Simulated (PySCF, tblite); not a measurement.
# C5H8BClF2: geometry, infrared bands and NMR shifts

What infrared bands and NMR shifts should C5H8BClF2 (`FB(F)[C@H]1C[C@H](CCl)C1`) show?

Computed with tblite 0.8.0 and PySCF 2.14.0, with density-fitted response routines of our own, on a single molecule in the gas phase. Atoms are numbered from 0 throughout.

## Step 1: The starting structure

17 atoms, charge 0, multiplicity 1; geometry from: force field or distance geometry start.

Bonds of the start (Å): F0–B1 1.44, B1–F2 1.44, B1–C3 1.57, C3–C4 1.51, C4–C5 1.53, C5–C6 1.49, C6–Cl7 1.75, C5–C8 1.52, C8–C3 1.52, C3–H9 1.12, C4–H10 1.11, C4–H11 1.09, C5–H12 1.11, C6–H13 1.11, C6–H14 1.13, C8–H15 1.10, C8–H16 1.11.

## Step 2: Geometry optimisation with GFN2-xTB

The job: settings as JSON, then the geometry in Å.

```
{"job": {"kind": "relax", "xc": "GFN2-xTB", "basis": "xTB"}, "charge": 0, "multiplicity": 1}
F      2.809700    -0.286100    -1.603700
B      2.295500     0.245300    -0.366900
F      2.599900     1.612700    -0.013700
C      1.172900    -0.549900     0.394100
C      0.158200     0.285800     1.134400
C     -0.592800     0.375300    -0.198000
C     -2.071700     0.341000    -0.018700
Cl    -2.901300     0.446700    -1.557300
C      0.059300    -0.947700    -0.560800
H      1.491700    -1.466700     0.949400
H      0.507100     1.258400     1.528500
H     -0.444800    -0.237700     1.874800
H     -0.238500     1.216700    -0.833500
H     -2.344700    -0.628300     0.458400
H     -2.382100     1.204800     0.642200
H      0.392300    -1.014400    -1.603100
H     -0.517600    -1.844000    -0.236000
```

Started as:

```sh
OMP_NUM_THREADS=1 python probes_run.py task.json out
```

The driver reads the jobs from task.json and runs them one after another.

The program printed:

```text
step      E/eV     max force
  0    -818.69144    3.561
  1    -819.19475    2.292
  2    -819.37271    2.290
  3    -819.44487    1.120
  4    -819.50992    0.534
  5    -819.52020    0.364
  6    -819.53716    0.393
  7    -819.54681    0.535
  8    -819.56023    0.469
  9    -819.56800    0.238
 10    -819.57494    0.261
 11    -819.58102    0.303
 12    -819.58763    0.324
 13    -819.59333    0.177
 14    -819.59807    0.172
 15    -819.60204    0.169
 16    -819.60531    0.200
 17    -819.60817    0.134
 18    -819.61108    0.137
 19    -819.61408    0.127
 20    -819.61664    0.135
 21    -819.61816    0.074
 22    -819.61894    0.073
 23    -819.61966    0.072
 24    -819.62065    0.101
 25    -819.62200    0.142
 26    -819.62377    0.163
 27    -819.62600    0.145
 28    -819.62868    0.151
 29    -819.63160    0.173
 30    -819.63418    0.124
 31    -819.63610    0.106
 32    -819.63766    0.120
 33    -819.63926    0.115
 34    -819.64090    0.093
 35    -819.64244    0.094
 36    -819.64372    0.093
 37    -819.64492    0.111
 38    -819.64629    0.117
 39    -819.64804    0.115
 40    -819.65029    0.118
 41    -819.65297    0.142
 42    -819.65576    0.137
 43    -819.65841    0.117
 44    -819.66086    0.124
 45    -819.66285    0.111
 46    -819.66410    0.078
 47    -819.66469    0.096
 48    -819.66533    0.054
 49    -819.66581    0.059
 50    -819.66629    0.057
 51    -819.66657    0.041
 52    -819.66682    0.033
 53    -819.66701    0.034
 54    -819.66723    0.032
 55    -819.66744    0.040
 56    -819.66764    0.037
 57    -819.66782    0.032
 58    -819.66803    0.035
 59    -819.66835    0.064
 60    -819.66876    0.077
 61    -819.66917    0.057
 62    -819.66947    0.045
 63    -819.66970    0.045
 64    -819.66994    0.055
 65    -819.67021    0.056
 66    -819.67040    0.032
 67    -819.67048    0.017
 68    -819.67052    0.014
 69    -819.67056    0.019
 70    -819.67061    0.017
 71    -819.67066    0.013
 72    -819.67071    0.015
 73    -819.67074    0.017
 74    -819.67079    0.018
 75    -819.67086    0.019
 76    -819.67095    0.022
 77    -819.67104    0.022
 78    -819.67111    0.020
 79    -819.67116    0.015
 80    -819.67120    0.010
 81    -819.67123    0.010
 82    -819.67125    0.009
```

Step by step: (not every step is listed)

| step | energy from step 0 (eV) | largest force (eV/Å) |
| --- | --- | --- |
| 0 | 0.0000 | 3.5608 |
| 1 | -0.5033 | 2.2924 |
| 2 | -0.6813 | 2.2903 |
| 3 | -0.7534 | 1.1202 |
| 4 | -0.8185 | 0.5344 |
| 5 | -0.8288 | 0.3642 |
| 6 | -0.8457 | 0.3933 |
| 7 | -0.8554 | 0.5350 |
| 8 | -0.8688 | 0.4691 |
| 14 | -0.9066 | 0.1724 |
| 20 | -0.9252 | 0.1352 |
| 26 | -0.9323 | 0.1632 |
| 32 | -0.9462 | 0.1205 |
| 38 | -0.9549 | 0.1165 |
| 44 | -0.9694 | 0.1236 |
| 50 | -0.9749 | 0.0572 |
| 56 | -0.9762 | 0.0375 |
| 62 | -0.9780 | 0.0452 |
| 68 | -0.9791 | 0.0139 |
| 74 | -0.9794 | 0.0177 |
| 77 | -0.9796 | 0.0219 |
| 78 | -0.9797 | 0.0195 |
| 79 | -0.9797 | 0.0145 |
| 80 | -0.9798 | 0.0104 |
| 81 | -0.9798 | 0.0104 |
| 82 | -0.9798 | 0.0092 |

Distances of close pairs at the start and the end, largest changes first:

| bond | before (Å) | after (Å) | change (Å) |
| --- | --- | --- | --- |
| B1–F2 | 1.445 | 1.318 | -0.127 |
| F0–B1 | 1.441 | 1.318 | -0.123 |
| C6–H14 | 1.131 | 1.090 | -0.041 |
| C3–C4 | 1.509 | 1.545 | +0.036 |
| C6–Cl7 | 1.751 | 1.787 | +0.035 |
| C3–C8 | 1.520 | 1.555 | +0.035 |
| C8–H16 | 1.114 | 1.087 | -0.027 |
| C3–H9 | 1.118 | 1.092 | -0.026 |

The end geometry stands in the next job.

## Step 3: Infrared spectrum with GFN2-xTB

The job: settings as JSON, then the geometry in Å.

```
{"job": {"kind": "ir", "xc": "GFN2-xTB", "basis": "xTB"}, "charge": 0, "multiplicity": 1}
F      3.292145    -0.685545    -1.018456
B      2.513732     0.021198    -0.223845
F      2.993487     1.213986     0.064726
C      1.125664    -0.517648     0.298031
C      0.202945     0.490009     1.019318
C     -0.757192     0.474760    -0.185807
C     -2.205593     0.178957     0.140556
Cl    -3.135889    -0.089698    -1.360881
C      0.042771    -0.683250    -0.805762
H      1.277138    -1.442501     0.858854
H      0.652766     1.454482     1.241307
H     -0.244432     0.089867     1.926697
H     -0.694171     1.386534    -0.781119
H     -2.299819    -0.730230     0.734502
H     -2.675976     1.013175     0.661302
H      0.382348    -0.525257    -1.826262
H     -0.476922    -1.636811    -0.753070
```

The program printed:

```text
mode    cm-1     km/mol
  1       7.1      0.35
  2      22.3      1.06
  3      68.1      1.68
  4     104.5      1.38
  5     170.5      2.80
  6     196.5      1.69
  7     302.3      1.91
  8     395.1     10.45
  9     409.9      7.88
 10     453.0      7.43
 11     550.2     63.60
 12     684.9     20.27
 13     722.4      5.70
 14     741.8      3.37
 15     852.3      4.38
 16     886.9      1.67
 17     916.3      3.82
 18    1003.7      1.21
 19    1012.1     28.51
 20    1044.0      8.67
 21    1063.7      4.53
 22    1074.2      3.79
 23    1102.4      1.58
 24    1145.5      1.40
 25    1186.4     22.17
 26    1197.9     12.53
 27    1209.9    105.45
 28    1224.0     18.71
 29    1241.3      2.04
 30    1253.5      3.28
 31    1256.8     23.83
 32    1276.1    388.97
 33    1305.9    256.04
 34    1326.6     18.57
 35    1437.7      1.55
 36    1472.3      0.78
 37    1482.3      1.42
 38    2958.4     20.84
 39    2974.2      3.12
 40    2979.4      5.20
 41    2984.2     14.72
 42    3013.3     14.85
 43    3020.3     41.70
 44    3027.2      7.66
 45    3028.2     46.00
```

The strongest bands and the atoms that carry them (share of the mass-weighted mode):

| cm⁻¹ | km/mol | atoms |
| --- | --- | --- |
| 550 | 63.6 | B1 60 %, F2 11 % |
| 1012 | 28.5 | H15 20 %, H9 15 %, C3 12 % |
| 1210 | 105.5 | H9 27 %, B1 22 % |
| 1257 | 23.8 | H13 15 %, H14 14 %, H12 12 % |
| 1276 | 389.0 | B1 71 %, F2 18 % |
| 1306 | 256.0 | B1 35 %, C3 31 %, H9 11 % |
| 3020 | 41.7 | H16 56 %, H15 19 %, H11 11 % |
| 3028 | 46.0 | H10 61 %, H15 15 %, H16 13 % |

## Step 4: NMR shieldings: PBE0/pcSseg-1

Same as in step 3 but for these lines:

```diff
@@ -1,2 +1,2 @@
-{"job": {"kind": "ir", "xc": "GFN2-xTB", "basis": "xTB"}, "charge": 0, "multiplicity": 1}
+{"job": {"kind": "nmr", "xc": "PBE0", "basis": "pcSseg-1"}, "charge": 0, "multiplicity": 1}
 F      3.292145    -0.685545    -1.018456
```

Method: GIAO PBE0/pcSseg-1 NMR shielding, non-relativistic, gas phase.

The program printed:

```text
coarse grid: 15272 points
cycle   1  E = -879.3810794654  dE =  1.102e+00  |g| = 6.532e-01  |ddm| = 3.714e+00
cycle   2  E = -879.3402537579  dE =  4.083e-02  |g| = 8.738e-01  |ddm| = 9.090e-01
cycle   3  E = -879.4584020719  dE = -1.181e-01  |g| = 5.254e-02  |ddm| = 4.734e-01
cycle   4  E = -879.4588810346  dE = -4.790e-04  |g| = 2.606e-02  |ddm| = 6.813e-02
cycle   5  E = -879.4590172693  dE = -1.362e-04  |g| = 6.834e-03  |ddm| = 2.404e-02
cycle   6  E = -879.4590274659  dE = -1.020e-05  |g| = 1.735e-03  |ddm| = 7.703e-03
cycle   7  E = -879.4590280757  dE = -6.098e-07  |g| = 3.372e-04  |ddm| = 1.752e-03
final grid: 145184 points
cycle   8  E = -879.5224019063  dE = -7.683e-05  |g| = 8.644e-03  |ddm| = 3.136e-02
cycle   9  E = -879.5223925564  dE =  9.350e-06  |g| = 1.042e-02  |ddm| = 1.618e-02
cycle  10  E = -879.5224194937  dE = -2.694e-05  |g| = 1.050e-03  |ddm| = 9.696e-03
cycle  11  E = -879.5224197017  dE = -2.080e-07  |g| = 2.488e-04  |ddm| = 1.341e-03
cycle  12  E = -879.5224197128  dE = -1.106e-08  |g| = 8.139e-05  |ddm| = 2.359e-04
cycle  13  E = -879.5224197140  dE = -1.185e-09  |g| = 1.905e-05  |ddm| = 6.500e-05
cycle  14  E = -879.5224197140  dE = -7.481e-11  |g| = 4.749e-06  |ddm| = 1.800e-05
converged SCF energy = -879.5224197140

GIAO shielding tensors (ppm)
atom      isotropic    diamagn.    paramagn.     s11        s22        s33       span
  0 F      245.664     466.159    -220.495     74.004    290.233    372.755    298.751
  1 B       71.150     193.011    -121.861     43.082     79.450     90.918     47.837
  2 F      242.206     468.205    -226.000     61.595    285.618    379.405    317.810
  3 C      174.887     256.842     -81.955    168.274    172.762    183.624     15.350
  4 C      161.396     248.986     -87.590    149.903    151.903    182.382     32.479
  5 C      150.291     250.271     -99.980    134.732    150.013    166.128     31.395
  6 C      130.427     245.129    -114.702    101.295    131.679    158.306     57.011
  7 Cl     876.695    1145.365    -268.669    699.502    837.745   1092.840    393.338
  8 C      158.070     247.887     -89.817    143.117    147.012    184.080     40.963
  9 H       29.829      31.358      -1.530     25.568     28.162     35.755     10.187
 10 H       29.340      31.285      -1.945     25.207     28.030     34.784      9.576
 11 H       30.094      31.502      -1.408     26.565     28.841     34.876      8.311
 12 H       29.198      31.970      -2.772     25.072     30.343     32.179      7.106
 13 H       28.438      29.412      -0.974     23.082     28.749     33.482     10.400
 14 H       28.021      28.404      -0.383     22.067     28.542     33.453     11.385
 15 H       29.378      31.128      -1.750     24.864     29.156     34.114      9.250
 16 H       29.514      31.059      -1.545     25.359     29.829     33.354      7.995
```

Wall time 64 s (1 thread of Arm Neoverse N1, shared host); peak memory 0.89 GiB.

The references, computed at this level on geometries of the same kind, shield at (ppm): 1H TMS 31.72, 13C TMS 186.9, 19F CFCl3 170.9, 11B BF3·OEt2 100.1, 35Cl HCl 950. Their shielding less the atom's gives the shift. The references are single molecules in the gas phase, so shifts against H2O, NH3, PH3, H3PO4 or CFCl3 are not on the usual liquid scales and can be off by tens of ppm. Atoms listed in one row are averaged.

| atoms | environment | σ (ppm) | δ (ppm) | δ scaled to CDCl3 |
| --- | --- | --- | --- | --- |
| C6 | sp3 CH2 bonded to Cl | 130.4 | 56.5 | 53.2 |
| C5 | sp3 CH in a ring | 150.3 | 36.6 | 33.8 |
| C4, C8 | sp3 CH2 in a ring | 159.7 | 27.2 | 24.6 |
| C3 | sp3 CH bonded to B | 174.9 | 12.0 | 9.8 |
| H13, H14 | hydrogen on an sp3 CH2 bonded to Cl | 28.23 | 3.49 | 3.39 |
| H12 | hydrogen on an sp3 CH in a ring | 29.20 | 2.52 | 2.48 |
| H10, H15 | hydrogen on an sp3 CH2 in a ring | 29.36 | 2.36 | 2.33 |
| H11, H16 | hydrogen on an sp3 CH2 in a ring | 29.80 | 1.91 | 1.91 |
| H9 | hydrogen on an sp3 CH bonded to B | 29.83 | 1.89 | 1.89 |
| F0, F2 | fluorine bonded to B | 243.9 | -73.0 | – |
| B1 | boron bonded to C, 2 F | 71.2 | 28.9 | – |
| Cl7 | chlorine bonded to C | 877 | 73 | – |

The scaled column applies a straight-line fit of computed shieldings to shifts measured in CDCl3, with any fitted terms for Cl, Br or S neighbours, and one for carbons that bear F (root-mean-square error 0.16 ppm for H, 1.9 ppm for C).

Charges from the same density, by scheme (e):

| atoms | Mulliken | IAO | Hirshfeld | ESP fit |
| --- | --- | --- | --- | --- |
| F0, F2 | -0.29 | -0.31 | -0.14 | -0.28 |
| B1 | 0.80 | 0.73 | 0.32 | 0.61 |
| C3 | -0.52 | -0.31 | -0.10 | 0.04 |
| C4, C8 | -0.08 | -0.26 | -0.07 | -0.45 |
| C5 | -0.36 | -0.11 | -0.03 | 0.48 |
| C6 | -0.13 | -0.23 | -0.03 | -0.64 |
| Cl7 | -0.16 | -0.12 | -0.08 | -0.12 |

Mayer bond orders: F0–B1 1.12, B1–F2 1.12, B1–C3 0.93, C3–C4 1.02, C4–C5 0.99, C5–C6 1.00, C6–Cl7 0.99, C5–C8 0.99, C8–C3 1.02.

Ring of atoms C3, C4, C5, C8: NICS(0) -0.3, NICS(1) -0.3, NICS(1)zz 4.6 ppm (means of both faces).

## Step 5: Summary of results

| quantity | value |
| --- | --- |
| strongest single infrared mode (GFN2-xTB) | 1276 cm⁻¹, 389 km/mol |
| zero-point energy (GFN2-xTB) | 79.8 kcal/mol |
| 13C shifts against TMS (PBE0/pcSseg-1, means over atoms taken as alike) | 56.5, 36.6, 27.2, 12.0 ppm |
| 1H shifts against TMS (PBE0/pcSseg-1, means over atoms taken as alike) | 3.49, 2.52, 2.36, 1.91, 1.89 ppm |
| 19F shifts against CFCl3 (PBE0/pcSseg-1, means over atoms taken as alike) | -73.0 ppm |
| 11B shifts against BF3·OEt2 (PBE0/pcSseg-1) | 28.9 ppm |
| 35Cl shifts against HCl (PBE0/pcSseg-1) | 73 ppm |

**Reading.** Over 82 steps the energy fell by 0.980 eV; of the close pairs, B1–F2 changed most, 1.445 to 1.318 Å. No mode is imaginary among the 45: a minimum at this level. The strongest single mode, at 1276 cm⁻¹, moves mainly B1. GFN2-xTB is a fitted tight-binding method: band positions and strengths are rough. Its intensities can rank the bands wrongly. C6 (sp3 CH2 bonded to Cl) lies farthest downfield among carbon, at 56.5 ppm; pulled downfield by the heteroatom. The most deshielded hydrogen is H13, H14 (mean) (hydrogen on an sp3 CH2 bonded to Cl), at 3.49 ppm: its carbon carries Cl, hence the downfield position. At PBE0/pcSseg-1: The largest span, 393 ppm, is at Cl7, where the paramagnetic term is -269 ppm.
